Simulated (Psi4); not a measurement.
**AlCl2F (SMILES [F][Al]([Cl])[Cl]) at wB97X/def2-SVPD**

What is the vertical electron affinity of AlCl2F at wB97X/def2-SVPD? 

The results are computed with Psi4 1.11.

**1. The molecule**

AlCl2F has 4 atoms, charge 0, and is taken as a singlet. As SMILES, `[F][Al]([Cl])[Cl]`. The coordinates come from a PBE0-D4/def2-TZVP relaxation.

Bond lengths: F1–Al2 1.633 Å, Al2–Cl3 2.065 Å, Al2–Cl4 2.065 Å. Angles: F1–Al2–Cl3 119.2°, F1–Al2–Cl4 119.2°, Cl3–Al2–Cl4 121.5°.

**2. A single-point energy at wB97X/def2-SVPD**

alcl2f.xyz

```xyz
4
AlCl2F
F      0.087420     0.388220     1.682350
Al     0.004800     0.021530     0.093600
Cl     1.223040    -1.463690    -0.663450
Cl    -1.315270     1.053930    -1.112510
```

job.py

```python
import psi4

psi4.set_memory('2200 MB')
psi4.set_num_threads(1)
psi4.core.set_output_file('psi4.out', False)

with open('alcl2f.xyz') as f:
    atoms = ''.join(f.readlines()[2:])
geom = psi4.geometry('0 1\n' + atoms + 'symmetry c1')

psi4.set_options({
    'basis': 'def2-SVPD',
    'reference': 'rks',
    'puream': True,
    'e_convergence': 1e-09,
    'd_convergence': 1e-08,
    'scf_type': 'pk',
    'dft_radial_points': 99,
    'dft_spherical_points': 590,
})

e_tot, wfn = psi4.energy('wb97x', molecule=geom, return_wfn=True)
psi4.oeprop(wfn, 'LOWDIN_CHARGES', 'DIPOLE', 'QUADRUPOLE', title='WB97X')
print(f'wb97x energy: {e_tot:.10f} Eh')
```

On the command line:

```bash
python job.py
```

psi4.out:

```text
[...]
  Running in c1 symmetry.
[...]
  Nuclear repulsion =  244.295361750994289
[...]
  Multiplicity = 1
[...]
  Nalpha       = 28
  Nbeta        = 28
[...]
    Number of basis functions: 101
[...]
   @RKS iter   1: -1262.34110000759188   -4.80079e-01   5.08209e-03 ADIIS/DIIS
[...]
   @RKS iter  11: -1262.44023547268830   -1.36424e-12   2.24396e-09 DIIS
[...]
    Orbital Energies [Eh]
    ---------------------
    Doubly Occupied:
       1A   -101.498003     2A   -101.497993     3A    -56.154671
       4A    -24.751138     5A     -9.569749     6A     -9.569747
       7A     -7.334576     8A     -7.334568     9A     -7.330010
      10A     -7.330008    11A     -7.329210    12A     -7.329196
      13A     -4.343066    14A     -2.899242    15A     -2.894366
      16A     -2.894284    17A     -1.283500    18A     -0.973441
      19A     -0.961423    20A     -0.614303    21A     -0.560463
      22A     -0.556865    23A     -0.548284    24A     -0.503387
      25A     -0.473993    26A     -0.470943    27A     -0.458565
      28A     -0.447279
[...]
  @RKS Final Energy: -1262.44023547268830
   => Energetics <=
    Nuclear Repulsion Energy =            244.2953617509942887
    One-Electron Energy =               -2233.4557336652478625
    Two-Electron Energy =                 791.6578380347998518
    DFT Exchange-Correlation Energy =     -64.9377015932345927
    Empirical Dispersion Energy =           0.0000000000000000
    VV10 Nonlocal Energy =                  0.0000000000000000
    Total Energy =                      -1262.4402354726883004
[...]
 Multipole Moments:
 ------------------------------------------------------------------------------------
     Multipole            Electronic (a.u.)      Nuclear  (a.u.)        Total (a.u.)
 ------------------------------------------------------------------------------------
 L = 1.  Multiply by 2.5417464519 to convert [e a0] to [Debye]
 Dipole X            :          0.0397739           -0.0483080           -0.0085341
 Dipole Y            :          0.1772203           -0.2145795           -0.0373592
 Dipole Z            :          0.7688953           -0.9299528           -0.1610575
 Magnitude           :                                                    0.1655537
 L = 2.  Multiply by 1.3450342976 to convert [e a0^2] to [Debye ang]
 Quadrupole XX       :       -227.1314330          196.0436786          -31.0877544
 Quadrupole XY       :        194.2446846         -191.8809768            2.3637078
[...]
```

The script printed:

```text
wb97x energy: -1262.4402354727 Eh
```

Run time: 9.6 s. Hardware: 1 thread of Intel Xeon 6975P-C (Granite Rapids), shared host; peak memory 1 GiB.

**3. The doublet anion at the same level**

job.in

```
memory 2.2 GB

molecule molecule1 {
  -1 2
  F      0.16519986     0.73362948     3.17918075
  Al     0.00907069     0.04068580     0.17687837
  Cl     2.31121064    -2.76597323    -1.25373880
  Cl    -2.48550008     1.99163905    -2.10233921
  units au
  symmetry c1
}

set basis def2-SVPD
set reference uks
set puream true
set e_convergence 1e-09
set d_convergence 1e-08
set scf_type pk
set dft_radial_points 99
set dft_spherical_points 590
set maxiter 100

energy("wb97x")
```

On the command line:

```bash
psi4 -n 1 job.in job.out
```

job.out:

```text
[...]
  Running in c1 symmetry.
[...]
  Nuclear repulsion =  244.295361815582453
[...]
  Multiplicity = 2
[...]
  Nalpha       = 29
  Nbeta        = 28
[...]
    Number of basis functions: 101
[...]
   @UKS iter   1: -1262.28887903654913   -4.27858e-01   5.67190e-03 ADIIS/DIIS
[...]
   @UKS iter  15: -1262.43216788125824   -1.04592e-11   7.92635e-09 DIIS
[...]
   @S^2 Observed:                7.513955935E-01
[...]
    Orbital Energies [Eh]
    ---------------------
    Alpha Occupied:
       1A   -101.309146     2A   -101.309136     3A    -55.933903
       4A    -24.559027     5A     -9.382992     6A     -9.382991
       7A     -7.147002     8A     -7.146993     9A     -7.143408
      10A     -7.143406    11A     -7.142697    12A     -7.142681
      13A     -4.123311    14A     -2.676434    15A     -2.675856
      16A     -2.675477    17A     -1.093428    18A     -0.791871
      19A     -0.780945    20A     -0.428528    21A     -0.373525
      22A     -0.367907    23A     -0.367560    24A     -0.324875
      25A     -0.294413    26A     -0.293555    27A     -0.278269
      28A     -0.270401    29A      0.003216
    Alpha Virtual:
[...]
  @UKS Final Energy: -1262.43216788125824
   => Energetics <=
    Nuclear Repulsion Energy =            244.2953618155824529
    One-Electron Energy =               -2244.1761259308700573
    Two-Electron Energy =                 802.4495492973239834
    DFT Exchange-Correlation Energy =     -65.0009530632947587
    Empirical Dispersion Energy =           0.0000000000000000
    VV10 Nonlocal Energy =                  0.0000000000000000
    Total Energy =                      -1262.4321678812582377
[...]
 Multipole Moments:
 ------------------------------------------------------------------------------------
     Multipole            Electronic (a.u.)      Nuclear  (a.u.)        Total (a.u.)
 ------------------------------------------------------------------------------------
 L = 1.  Multiply by 2.5417464519 to convert [e a0] to [Debye]
 Dipole X            :          0.0286036           -0.0483080           -0.0197045
 Dipole Y            :          0.1222902           -0.2145795           -0.0922892
 Dipole Z            :          0.5239972           -0.9299528           -0.4059556
 Magnitude           :                                                    0.4167799
[...]
```

It took 16 s on 1 thread of Intel Xeon 6975P-C (Granite Rapids), shared host; peak memory 1 GiB.

**4. What came out**

At wB97X/def2-SVPD:

| quantity | value |
| --- | --- |
| singlet AlCl2F: total energy | -1262.44024 Eh |
| singlet AlCl2F: dipole moment | 0.42 D |
| singlet AlCl2F: HOMO energy | -12.17 eV |
| singlet AlCl2F: LUMO energy | 0.36 eV |
| singlet AlCl2F: HOMO–LUMO gap | 12.53 eV |
| doublet anion: total energy | -1262.43217 Eh |
| doublet anion: HOMO energy (highest over α and β) | 0.09 eV |
| doublet anion: LUMO energy (lowest over α and β) | 4.32 eV |
| doublet anion: ⟨S²⟩ | 0.751 |
| vertical electron affinity (to the doublet anion) | -0.220 eV |

**Reading.** The anion lies 0.22 eV (5.1 kcal/mol) above the neutral: the electron isn't bound at this level, and such a value depends on the basis. The HOMO (doublet anion) lies at positive energy, 0.09 eV; only total energies tell whether the electron is bound.
